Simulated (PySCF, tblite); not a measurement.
# C₅H₇FO₄S₂, a cluster of ions as drawn: infrared bands, NMR shifts and interaction energy, part 3 of 3

tblite 0.8.0 and PySCF 2.14.0. Atoms count from 0, parts from 1.

## 6. Shielding tensors: PBE/6-31G

What the job is given:

```
{"job": {"kind": "nmr", "xc": "PBE", "basis": "6-31G", "pop": false, "scf": {"conv": 1e-07, "aux": "def2-universal-jkfit"}}, "charge": 0, "multiplicity": 1, "parts": [{"atoms": "0-10", "charge": 1, "multiplicity": 1}, {"atoms": "11-18", "charge": -1, "multiplicity": 1}]}
F     -2.199838     1.035731     0.476956
C     -1.679578    -0.052499    -0.171462
C     -0.196547    -0.064924    -0.076354
C      0.598633     0.581404     0.768421
O      1.951884     0.344337     0.641263
C      2.181130    -0.826654    -0.034499
S      0.747651    -1.119925    -1.140012
H     -2.090388    -0.950047     0.307712
H     -2.005062     0.000291    -1.216521
H      0.329935     1.295390     1.523470
H      3.104798    -0.755812    -0.618100
C      2.010077    -3.724315     2.581377
S      1.235996    -2.223983     1.989480
O      2.353871    -1.917403     0.824338
O     -0.025343    -2.513293     1.387461
O      1.273663    -1.208924     2.986325
H      2.034580    -4.423040     1.757417
H      1.412246    -4.105115     3.399230
H      3.005099    -3.464410     2.913082
```

With the program's defaults for keys left out, this is: GIAO PBE/6-31G NMR shielding, non-relativistic, gas phase.

Standard output:

```text
final grid: 173576 points
cycle   1  E = -1389.7642269484  dE =  3.291e+00  |g| = 1.551e+00  |ddm| = 5.092e+00
cycle   2  E = -1387.6036946949  dE =  2.161e+00  |g| = 3.458e+00  |ddm| = 7.372e+00
cycle   3  E = -1390.0721080006  dE = -2.468e+00  |g| = 9.668e-01  |ddm| = 6.090e+00
cycle   4  E = -1390.2722616793  dE = -2.002e-01  |g| = 2.746e-01  |ddm| = 1.343e+00
cycle   5  E = -1390.2810315799  dE = -8.770e-03  |g| = 1.552e-01  |ddm| = 4.262e-01
cycle   6  E = -1390.2867321584  dE = -5.701e-03  |g| = 3.892e-02  |ddm| = 2.143e-01
cycle   7  E = -1390.2869560273  dE = -2.239e-04  |g| = 2.536e-02  |ddm| = 6.455e-02
cycle   8  E = -1390.2870757347  dE = -1.197e-04  |g| = 7.482e-03  |ddm| = 3.376e-02
cycle   9  E = -1390.2870877627  dE = -1.203e-05  |g| = 2.324e-03  |ddm| = 1.178e-02
cycle  10  E = -1390.2870886402  dE = -8.775e-07  |g| = 1.545e-03  |ddm| = 4.957e-03
cycle  11  E = -1390.2870891879  dE = -5.477e-07  |g| = 8.005e-04  |ddm| = 2.518e-03
cycle  12  E = -1390.2870893139  dE = -1.260e-07  |g| = 1.558e-04  |ddm| = 9.205e-04
cycle  13  E = -1390.2870893192  dE = -5.382e-09  |g| = 4.608e-05  |ddm| = 2.367e-04
converged SCF energy = -1390.2870893192

GIAO shielding tensors (ppm)
atom      isotropic    diamagn.    paramagn.     s11        s22        s33       span
  0 F      412.278     468.685     -56.407    383.918    396.151    456.765     72.848
  1 C      117.967     239.161    -121.194     88.606     98.298    166.998     78.392
  2 C       80.340     262.262    -181.922     16.194     91.893    132.935    116.742
  3 C       73.770     251.481    -177.710     14.581     99.557    107.173     92.592
  4 O      146.005     400.658    -254.653    102.728    161.809    173.478     70.751
  5 C       86.337     254.230    -167.894     58.524     95.545    104.942     46.418
  6 S      424.363    1054.899    -630.536    294.894    352.864    625.331    330.437
  7 H       26.882      26.467       0.415     22.440     28.711     29.495      7.055
  8 H       27.473      27.138       0.334     21.930     29.168     31.320      9.390
  9 H       26.271      29.380      -3.110     22.989     26.456     29.367      6.378
 10 H       25.391      30.942      -5.551     20.520     24.280     31.373     10.853
 11 C      151.149     267.016    -115.866    122.175    124.191    207.083     84.908
 12 S      261.091    1050.565    -789.474     96.147    222.903    464.224    368.078
 13 O       69.803     411.318    -341.515      3.417     76.426    129.567    126.150
 14 O       81.533     403.806    -322.273     17.027     64.546    163.025    145.998
 15 O       82.922     399.809    -316.887     23.864     49.581    175.322    151.458
 16 H       30.127      32.613      -2.487     25.866     28.638     35.876     10.009
 17 H       30.570      31.658      -1.089     26.772     27.971     36.966     10.194
 18 H       30.066      32.770      -2.704     25.768     28.213     36.216     10.448

== part 1 alone, relaxed ==
final grid: 100880 points
cycle   1  E = -727.0047949077  dE =  1.650e+00  |g| = 5.911e-01  |ddm| = 3.737e+00
cycle   2  E = -725.2925319131  dE =  1.712e+00  |g| = 2.585e+00  |ddm| = 3.327e+00
cycle   3  E = -727.0180912760  dE = -1.726e+00  |g| = 5.500e-01  |ddm| = 2.832e+00
cycle   4  E = -727.0719107552  dE = -5.382e-02  |g| = 2.095e-01  |ddm| = 6.793e-01
cycle   5  E = -727.0791538908  dE = -7.243e-03  |g| = 9.960e-02  |ddm| = 3.350e-01
cycle   6  E = -727.0818462541  dE = -2.692e-03  |g| = 3.060e-02  |ddm| = 1.450e-01
cycle   7  E = -727.0821139939  dE = -2.677e-04  |g| = 1.245e-02  |ddm| = 4.950e-02
cycle   8  E = -727.0821496716  dE = -3.568e-05  |g| = 3.707e-03  |ddm| = 1.719e-02
cycle   9  E = -727.0821533813  dE = -3.710e-06  |g| = 9.836e-04  |ddm| = 4.870e-03
cycle  10  E = -727.0821535788  dE = -1.975e-07  |g| = 5.364e-04  |ddm| = 1.855e-03
cycle  11  E = -727.0821536471  dE = -6.835e-08  |g| = 1.964e-04  |ddm| = 8.194e-04
converged SCF energy = -727.0821536471

GIAO shielding tensors (ppm)
atom      isotropic    diamagn.    paramagn.     s11        s22        s33       span
  0 F      389.457     468.109     -78.652    324.439    385.274    458.659    134.221
  1 C      119.419     239.372    -119.953     98.309     98.866    161.081     62.772
  2 C       42.193     266.955    -224.761     -6.713     20.889    112.405    119.118
  3 C       61.213     256.780    -195.566     -2.251     64.179    121.712    123.963
  4 O      -44.025     402.509    -446.534   -295.816    -71.446    235.186    531.002
  5 C       22.276     267.873    -245.597    -76.262     27.716    115.375    191.636
  6 S      224.520    1055.594    -831.074    -20.852    209.031    485.380    506.232
  7 H       26.024      26.375      -0.350     20.924     26.365     30.784      9.860
  8 H       26.027      26.366      -0.339     20.944     26.351     30.786      9.842
  9 H       23.867      28.692      -4.826     20.449     24.515     26.636      6.187
 10 H       22.733      27.743      -5.010     20.202     22.018     25.980      5.779

== part 2 alone, relaxed ==
final grid: 72696 points
cycle   1  E = -662.4769020503  dE =  1.796e+00  |g| = 1.551e+00  |ddm| = 3.336e+00
cycle   2  E = -660.9844742486  dE =  1.492e+00  |g| = 2.973e+00  |ddm| = 6.973e+00
cycle   3  E = -662.9367516724  dE = -1.952e+00  |g| = 4.137e-01  |ddm| = 5.592e+00
cycle   4  E = -662.9809018516  dE = -4.415e-02  |g| = 1.755e-01  |ddm| = 8.271e-01
cycle   5  E = -662.9888866699  dE = -7.985e-03  |g| = 1.708e-02  |ddm| = 1.717e-01
cycle   6  E = -662.9889949050  dE = -1.082e-04  |g| = 2.140e-03  |ddm| = 4.542e-02
cycle   7  E = -662.9889939866  dE =  9.184e-07  |g| = 3.031e-03  |ddm| = 5.436e-03
cycle   8  E = -662.9889958109  dE = -1.824e-06  |g| = 1.784e-04  |ddm| = 3.380e-03
cycle   9  E = -662.9889958200  dE = -9.141e-09  |g| = 3.424e-05  |ddm| = 3.328e-04
converged SCF energy = -662.9889958200

GIAO shielding tensors (ppm)
atom      isotropic    diamagn.    paramagn.     s11        s22        s33       span
  0 C      151.582     259.496    -107.914    127.568    127.600    199.578     72.009
  1 S      268.198    1046.737    -778.538    128.594    337.966    338.034    209.440
  2 O      110.333     403.879    -293.545     67.184    111.057    152.759     85.575
  3 O      110.316     403.868    -293.552     67.145    111.054    152.751     85.606
  4 O      110.246     403.873    -293.627     67.029    110.967    152.742     85.713
  5 H       31.616      32.053      -0.437     28.641     29.775     36.430      7.789
  6 H       31.620      32.054      -0.434     28.641     29.783     36.435      7.794
  7 H       31.619      32.054      -0.436     28.642     29.783     36.431      7.789
```

It took 80 s on 1 thread of Intel Xeon Platinum 8259CL at 2.50GHz, shared host; peak memory 0.67 GiB.

In short: δ C3 123.4, C2 116.8, C5 110.8, C1 79.2, H10 7.55, H9 6.67 ppm.

## 7. Run by run: NMR shifts

Shifts (ppm) of some atoms, chosen among heavy atoms and hydrogens apart, with basis size and wall time:

```
          run     C3   H10    H7      F0    O13    O14     O4  functions   time
PBE0/pcSseg-1  139.3  7.08  5.71  -254.8  265.9  246.8  183.6        253  2 min
    PBE/6-31G  123.4  7.55  6.05  -277.5  247.0  235.2  170.8        130   80 s
```

## 8. Summary of results

This closing draws on all 3 parts.

```
                                               quantity                                                         value
                              binding energy (GFN2-xTB)  -151.7 kcal/mol (rough: tight binding is poor for bare ions)
              strongest single infrared mode (GFN2-xTB)                                                     1294 cm⁻¹
                 ¹³C shifts against TMS (PBE0/pcSseg-1)                           139.3, 125.1, 112.9, 82.4, 45.8 ppm
                  ¹H shifts against TMS (PBE0/pcSseg-1)                  7.08, 6.47, 5.71, 5.36, 2.73, 2.72, 2.61 ppm
               ¹⁹F shifts against CFCl3 (PBE0/pcSseg-1)                                                    -254.8 ppm
                 ¹⁷O shifts against H2O (PBE0/pcSseg-1)                                265.9, 246.8, 244.3, 183.6 ppm
                 ³³S shifts against CS2 (PBE0/pcSseg-1)                                                  321, 125 ppm
                        largest proton shift on binding                                                H10, -3.15 ppm
interaction energy, counterpoise (PBE0-D3(BJ)/def2-SVP)                                               -177.0 kcal/mol
                                    superposition error                                                13.65 kcal/mol
                      binding energy (with deformation)                                               -123.9 kcal/mol
        ΔG of binding, 298 K, 1 atm (xTB thermal terms)                                               -109.5 kcal/mol
                               range of the shift of F0                                          -277.5 to -254.8 ppm
```

**Reading.** New bonds formed on relaxing, so the results belong to the rearranged structure. In the structure that the search hands on, at its xTB geometry, the leading contact, judged by the atoms' radii, is C5···O13 (bond, 1.40 Å). No mode is imaginary at GFN2-xTB; the softest lies at 34 cm⁻¹. At PBE0/pcSseg-1: Shielding is most anisotropic at S6 (span 407 ppm, paramagnetic term -681 ppm). On binding (GIAO PBE0/pcSseg-1 NMR shielding, non-relativistic, gas phase), H10 moves most among the protons, 3.15 ppm upfield. At this geometry C5 and O13 of different parts are bonded (1.40 Å), so this energy is mostly that of cutting a chemical bond between strained fragments, not an intermolecular interaction. The parts are strongly deformed in the cluster, so the interaction energy holds bonds cut by the partition and is not to be read as the attraction of intact molecules. With harmonic xTB thermal terms the free energy of binding in the gas phase is about -109.5 kcal/mol; soft modes make that rough. The geometry is that of tight binding, not a minimum at this level, so the binding values are rough.
